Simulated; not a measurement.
Turn this script for the Python package of the program (0.2.0) into the input file that the command-line program reads.

Script `energy_c2h8n2si.py`:
```python
"""Single point of C2H8N2Si in a Gaussian basis."""

import dft as az

geometry_ang = [
    ("C", [-0.7597, -0.4814, 1.5395]),
    ("Si", [-0.3944, 0.2323, -0.1438]),
    ("N", [-0.3024, -1.0401, -1.2971]),
    ("C", [1.2994, 1.2224, -0.1435]),
    ("N", [2.2971, 0.7599, -0.7339]),
    ("H", [-0.934, 0.3869, 2.2542]),
    ("H", [0.0073, -1.0962, 1.9028]),
    ("H", [-1.7019, -0.9921, 1.4972]),
    ("H", [-1.5026, 1.0819, -0.6042]),
    ("H", [-0.1333, -0.6363, -2.1857]),
    ("H", [-1.1696, -1.5334, -1.3074]),
    ("H", [1.246, 2.1959, 0.3862]),
    ("H", [2.0686, -0.1344, -1.1495]),
]
c2h8n2si = az.Crystal.molecule()
for symbol, xyz in geometry_ang:
    c2h8n2si = c2h8n2si.atom(symbol, xyz)

model = (
    c2h8n2si.calculation()
    .basis(gaussian="def2-TZVP")
    .functional("b3lyp")
)
trace = []
res = model.session().plan().execute(on_event=trace.append)
summary = res.report
for event in trace:
    if event["event"] == "mean_field_evaluation" and event["data"]["evaluation"] <= 25:
        print("pass {evaluation:3d}  E = {energy_ev:.6f} eV  gradient {gradient_ev:.1e}".format(**event["data"]))

print("reference energy %16.6f eV" % summary["reference_energy_ev"])
print("total energy     %16.6f eV" % summary["free_energy_ev"])
print("occupied orbitals outside the frozen core (up, down):", summary["n_occupied"], " frozen:", summary["n_frozen"], " virtual:", summary["n_virtual"])

field = summary["mean_field"]
print("<S^2> =", round(abs(field["state"]["spin_squared"]), 4), " all-electron relativity setting:", field["relativity"])
print("passes:", field["passes"])
if "symmetry" in field:
    print("occupied orbitals by irrep:", field["symmetry"]["occupied"])
```

```console
$ python energy_c2h8n2si.py
pass   1  E = -13048.134945 eV  gradient 9.3e+01
pass   2  E = -13027.677833 eV  gradient 1.3e+02
pass   3  E = -13064.018573 eV  gradient 2.3e+01
pass   4  E = -13064.925251 eV  gradient 1.1e+01
pass   5  E = -13065.178014 eV  gradient 3.2e+00
pass   6  E = -13065.198148 eV  gradient 8.6e-01
pass   7  E = -13065.199666 eV  gradient 1.5e-01
pass   8  E = -13065.200182 eV  gradient 1.6e-01
pass   9  E = -13065.200243 eV  gradient 2.4e-02
pass  10  E = -13065.215267 eV  gradient 4.2e-01
pass  11  E = -13065.215500 eV  gradient 4.5e-02
pass  12  E = -13065.215503 eV  gradient 1.8e-02
pass  13  E = -13065.215503 eV  gradient 6.8e-03
pass  14  E = -13065.215503 eV  gradient 1.2e-03
pass  15  E = -13065.215503 eV  gradient 2.3e-04
pass  16  E = -13065.215503 eV  gradient 2.3e-04
pass  17  E = -13065.215503 eV  gradient 5.3e-05
pass  18  E = -13065.215503 eV  gradient 5.3e-05
reference energy    -13065.215783 eV
total energy        -13065.215783 eV
occupied orbitals outside the frozen core (up, down): [24, 24]  frozen: 0  virtual: [185, 185]
<S^2> = 0.0  all-electron relativity setting: none
passes: {'evaluations': 16, 'products': 13}
occupied orbitals by irrep: [{'A': 24}, {'A': 24}]
```

`input.yaml`:
```yaml
crystal:
  periodic: [false, false, false]
  atoms:
    - { symbol: C, position_ang: [-0.7597, -0.4814, 1.5395] }
    - { symbol: Si, position_ang: [-0.3944, 0.2323, -0.1438] }
    - { symbol: "N", position_ang: [-0.3024, -1.0401, -1.2971] }
    - { symbol: C, position_ang: [1.2994, 1.2224, -0.1435] }
    - { symbol: "N", position_ang: [2.2971, 0.7599, -0.7339] }
    - { symbol: H, position_ang: [-0.934, 0.3869, 2.2542] }
    - { symbol: H, position_ang: [0.0073, -1.0962, 1.9028] }
    - { symbol: H, position_ang: [-1.7019, -0.9921, 1.4972] }
    - { symbol: H, position_ang: [-1.5026, 1.0819, -0.6042] }
    - { symbol: H, position_ang: [-0.1333, -0.6363, -2.1857] }
    - { symbol: H, position_ang: [-1.1696, -1.5334, -1.3074] }
    - { symbol: H, position_ang: [1.246, 2.1959, 0.3862] }
    - { symbol: H, position_ang: [2.0686, -0.1344, -1.1495] }
basis:
  gaussian: { orbitals: def2-TZVP }
hamiltonian:
  xc: b3lyp
```

Launched from the shell:
```console
$ dft run input.yaml --threads 1 --pin off --max-ram 4096MiB --backend cpu --events-out ev --progress --plain --runs-dir out
Engine: dft, aarch64-unknown-linux-gnu
Functional definition: B3LYP
  parameter a0 = 0.2
  parameter ax = 0.72
  parameter ac = 0.81
  exchange = (1 - a0 - ax)*slater_x + ax*b88_x + a0*exact_x
  correlation = (1 - ac)*vwn_rpa_c + ac*lyp_c
1283 factors; their error is unknown
mean field evaluation 1: about -13048.1349 eV, gradient 9.3e1 eV
mean field evaluation 2: about -13027.6778 eV, gradient 1.3e2 eV
mean field evaluation 4: about -13064.9253 eV, gradient 1.1e1 eV
mean field evaluation 8: about -13065.2002 eV, gradient 1.6e-1 eV
mean field evaluation 16: about -13065.2155 eV, gradient 2.3e-4 eV
mean field -13065.21550323 eV, -480.1378138225 hartree, gradient 5.3e-5 eV, S^2 0.000000; 0 other end points of the search recorded, 0 dependent functions left out
reference -13065.21578312 eV, -480.1378241085 hartree; 24, 24 occupied and 185, 185 virtual orbitals, 1283 factors
Total energy: -13065.21578312 eV, -480.1378241085 hartree
```

What to keep in mind:
- Total energies depend on the basis set; only differences at equal settings carry meaning.
- The geometry is a force-field or estimated start, not a minimum of this method, and the basis set is short of its limit.
- b3lyp holds the VWN-RPA fit, as in Gaussian; the form of ORCA and Turbomole is b3lyp5.
- Early passes use coarser integrals and grids, so their energies can't be compared with the last.
- Hardware and time: 7.8 s on 1 thread of Arm Neoverse V1, on a shared host, peak memory 0.42 GiB.

(Lines on the test bed's own set-up are left out of the output.)
